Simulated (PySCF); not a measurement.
# One shape, several levels: doublet [Si4]+

We compute a comparison of 6 runs (U-r2SCAN/aug-cc-pVDZ, UB3LYP/aug-cc-pVDZ, UCAM-B3LYP/aug-cc-pVDZ, UM06-2X/aug-cc-pVDZ, UM06-L/aug-cc-pVDZ, UPBE0/aug-cc-pVDZ) of doublet [Si4]+. Input form: a Python script.

The results are computed with PySCF 2.14.0.

### 1 The molecule

[Si4]+: 4 atoms, total charge +1, spin state doublet. SMILES of the parent species: `[Si]1[Si][Si][Si]1`. The coordinates come from a GFN2-xTB relaxation. That shape belongs to the parent species and isn't relaxed for this state.

Bond lengths: Si1–Si2 2.291 Å, Si2–Si3 2.291 Å, Si1–Si4 2.292 Å, Si3–Si4 2.291 Å. Angles: Si1–Si2–Si3 112.3°, Si2–Si1–Si4 67.7°, Si2–Si3–Si4 67.7°, Si1–Si4–Si3 112.3°. A long bond or contact: Si2–Si4 2.552 Å.

### 2 The energy at U-r2SCAN/aug-cc-pVDZ (run 1)

calc.py reads:

```python
from pyscf import gto, dft

system = gto.M(
    atom='''
Si     1.034120    -0.476140     1.525080
Si    -0.921360     0.442170     0.763360
Si    -1.025220     0.495440    -1.524760
Si     0.912460    -0.461460    -0.763680
''',
    verbose=4,
    charge=1,
    basis='aug-cc-pvdz',
    max_memory=1860,
    spin=1,
)

mf = dft.UKS(system)
mf.xc = 'r2scan'
mf.grids.level = 5
mf.conv_tol = 1e-10
mf.kernel()
if not mf.converged:
    mf = mf.newton().run(mf.mo_coeff, mf.mo_occ)

e_final = mf.e_tot
print(f'total energy: {e_final:.8f} hartree')
```

Launch:

```bash
$ OMP_NUM_THREADS=1 python calc.py
```

Output:

```text
PySCF version 2.14.0

[INPUT] num. atoms = 4
[INPUT] num. electrons = 55
[INPUT] charge = 1
[INPUT] spin (= nelec alpha-beta = 2S) = 1
[INPUT] symmetry False subgroup None
[INPUT] Mole.unit = angstrom
[INPUT] Symbol           X                Y                Z      unit          X                Y                Z       unit  Magmom
[INPUT]  1 Si     1.034120000000  -0.476140000000   1.525080000000 AA    1.954203579935  -0.899774196950   2.881983518052 Bohr   0.0
[INPUT]  2 Si    -0.921360000000   0.442170000000   0.763360000000 AA   -1.741118062129   0.835580200499   1.442541334448 Bohr   0.0
[INPUT]  3 Si    -1.025220000000   0.495440000000  -1.524760000000 AA   -1.937385017427   0.936245911155  -2.881378805692 Bohr   0.0
[INPUT]  4 Si     0.912460000000  -0.461460000000  -0.763680000000 AA    1.724299499621  -0.872033017442  -1.443146046808 Bohr   0.0

nuclear repulsion = 248.965765604346
number of shells = 32
number of NR pGTOs = 200
number of NR cGTOs = 108
basis = aug-cc-pvdz
ecp = {}

[... 90 lines left out ...]
converged SCF energy = -1157.50516647583  <S^2> = 0.76292389  2S+1 = 2.0128824
total energy: -1157.50516648 hartree
```

Run time: 74 s. Hardware: 1 thread of Arm Neoverse V2, shared host; peak memory 0.61 GiB.

### 3 The energy at UB3LYP/aug-cc-pVDZ (run 2)

job.py reads:

```python
from pyscf import gto, dft

molecule = gto.M(
    atom='Si 1.034120 -0.476140 1.525080; Si -0.921360 0.442170 0.763360; Si -1.025220 0.495440 -1.524760; Si 0.912460 -0.461460 -0.763680',
    basis='aug-cc-pvdz',
    spin=1,
    charge=1,
    verbose=3,
    max_memory=1860,
)

calc0 = dft.UKS(molecule, xc='b3lyp')
calc0.conv_tol = 1e-10
calc0.grids.level = 5
calc0.kernel()
if not calc0.converged:
    calc0 = calc0.newton().run(calc0.mo_coeff, calc0.mo_occ)

e_tot = calc0.e_tot
print('E(%s) = %.9f' % ('B3LYP', e_tot))
```

Launch:

```bash
$ OMP_NUM_THREADS=1 python job.py
```

Output:

```text
converged SCF energy = -1157.67265715804  <S^2> = 0.75972215  2S+1 = 2.0096986
E(B3LYP) = -1157.672657158
```

Run time: 34 s. Hardware: 1 thread of Arm Neoverse V2, shared host; peak memory 0.58 GiB.

Runs 3 to 5 aren't shown in full; the table further down has their settings and results.

### 4 The energy at UPBE0/aug-cc-pVDZ (run 6)

run.py reads:

```python
from pyscf import gto, dft

mol = gto.Mole()
mol.atom = '''
Si     1.954204    -0.899774     2.881984
Si    -1.741118     0.835580     1.442541
Si    -1.937385     0.936246    -2.881379
Si     1.724299    -0.872033    -1.443146
'''
mol.basis = 'aug-cc-pvdz'
mol.spin = 1
mol.charge = 1
mol.max_memory = 1860
mol.verbose = 3
mol.unit = 'bohr'
mol.build()

calc0 = dft.UKS(mol)
calc0.xc = 'pbe0'
calc0.conv_tol = 1e-10
calc0.grids.level = 5
calc0.kernel()
if not calc0.converged:
    calc0 = calc0.newton().run(calc0.mo_coeff, calc0.mo_occ)

etot = calc0.e_tot
print('E = %.10f Eh' % etot)
```

Launch:

```bash
$ OMP_NUM_THREADS=1 python run.py
```

Output:

```text
converged SCF energy = -1157.13054248072  <S^2> = 0.76426209  2S+1 = 2.0142116
E = -1157.1305424807 Eh
```

It took 33 s on 1 thread of Arm Neoverse V2, shared host; peak memory 0.58 GiB.

### 5 The series

| run | level | energy (Eh) | HOMO energy (eV) | LUMO energy (eV) | ⟨S²⟩ | wall time |
| --- | --- | --- | --- | --- | --- | --- |
| 1 | U-r2SCAN/aug-cc-pVDZ | -1157.505166 | -11.10 | -10.01 | 0.763 | 74 s |
| 2 | UB3LYP/aug-cc-pVDZ | -1157.672657 | -11.51 | -9.66 | 0.760 | 34 s |
| 3 | UCAM-B3LYP/aug-cc-pVDZ | -1157.593218 | -12.72 | -8.59 | 0.769 | 58 s |
| 4 | UM06-2X/aug-cc-pVDZ | -1157.530214 | -12.43 | -8.95 | 0.757 | 76 s |
| 5 | UM06-L/aug-cc-pVDZ | -1157.603721 | -11.03 | -10.03 | 0.757 | 69 s |
| 6 | UPBE0/aug-cc-pVDZ | -1157.130542 | -11.73 | -9.48 | 0.764 | 33 s |

### 6 What came out

| quantity | value |
| --- | --- |
| run 6: total energy | -1157.13054 Eh |
| run 6: HOMO energy (highest over α and β) | -11.73 eV |
| run 6: LUMO energy (lowest over α and β) | -9.48 eV |
| run 6: ⟨S²⟩ | 0.764 |

What this shows: Totals of different functionals can't be ranked against each other. All runs together took 5.7 min, the longest 76 s.
